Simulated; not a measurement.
# C₂H₆B₂, SMILES BC=CB: an atomisation energy

Computed with the DFT code, driven from Python.

`tae_c2h6b2.py`
```python
# -*- coding: utf-8 -*-
"""Energy to split C2H6B2 into its atoms."""

from collections import Counter

import dft as az

SETTINGS = {
    "basis_set": "6-31G*",
    "functional": "r2scan0",
}


def total_energy(molecule, charge=0, unpaired=0):
    calc = (
        molecule.calculation()
        .basis(gaussian=SETTINGS["basis_set"])  # the orbital basis, by name
        .functional(SETTINGS["functional"])
    )
    if charge:
        calc = calc.charge(charge)
    if unpaired:
        calc = calc.spin("collinear", total=unpaired)
    report = calc.run(threads=1, pin="off").report
    if report["published_state_doubts"]:
        print("  doubts:", report["published_state_doubts"])
    return report["free_energy_ev"]


def main():
    mol = (
        az.Crystal.molecule()
        .atom("B", [-1.1285, 1.5449, -0.2692])
        .atom("C", [0.0002, 0.6454, 0.1355])
        .atom("C", [-0.052, -0.6591, -0.1571])
        .atom("B", [1.2358, -1.5915, 0.2705])
        .atom("H", [-2.1151, 1.1533, -0.8721])
        .atom("H", [-1.1301, 2.757, -0.0226])
        .atom("H", [0.8733, 1.0919, 0.6658])
        .atom("H", [-0.8233, -1.085, -0.6754])
        .atom("H", [1.1187, -2.7365, 0.0565])
        .atom("H", [2.1041, -1.1715, 0.8711])
    )

    # unpaired electrons of the ground-state atoms
    unpaired = {"B": 1, "C": 2, "H": 1}
    counts = Counter(site.symbol for site in mol.cartesian_sites)
    atom_energy = {s: total_energy(az.Crystal.molecule().atom(s, (0, 0, 0)), 0, unpaired[s]) for s in counts}
    whole = total_energy(mol, 0, 0)
    for s, e in atom_energy.items():
        print(f"{s:2s} x{counts[s]}  {e:14.5f} eV")
    print(f"C2H6B2: {whole:.5f} eV")
    split = sum(counts[s] * e for s, e in atom_energy.items()) - whole
    print(f"atomisation energy (no zero-point term): {96.485332 * split:.1f} kJ/mol, {split / sum(counts.values()):.3f} eV an atom")


if __name__ == "__main__":
    main()
```

```console
$ python tae_c2h6b2.py
B  x2      -670.20349 eV
C  x2     -1029.18038 eV
H  x6       -13.55743 eV
C2H6B2: -3519.23547 eV
atomisation energy (no zero-point term): 3774.8 kJ/mol, 3.912 eV an atom
```

3774.8 kJ/mol from the electronic energies, without the zero-point term.

What to keep in mind:
- These settings explore the input space; basis and method may be short of convergence.
- The geometry is a force-field or estimated start, not a minimum of this method, and the basis set is short of its limit. All parts are taken at fixed geometry, without zero-point energy.
- Timing: 4.7 s on 1 thread of Arm Neoverse V1, with other jobs on the host, peak memory 0.21 GiB.

(A comment or docstring line of the script was reworded after the run, the code is as it ran; lines on the test bed's own set-up are left out of the output.)
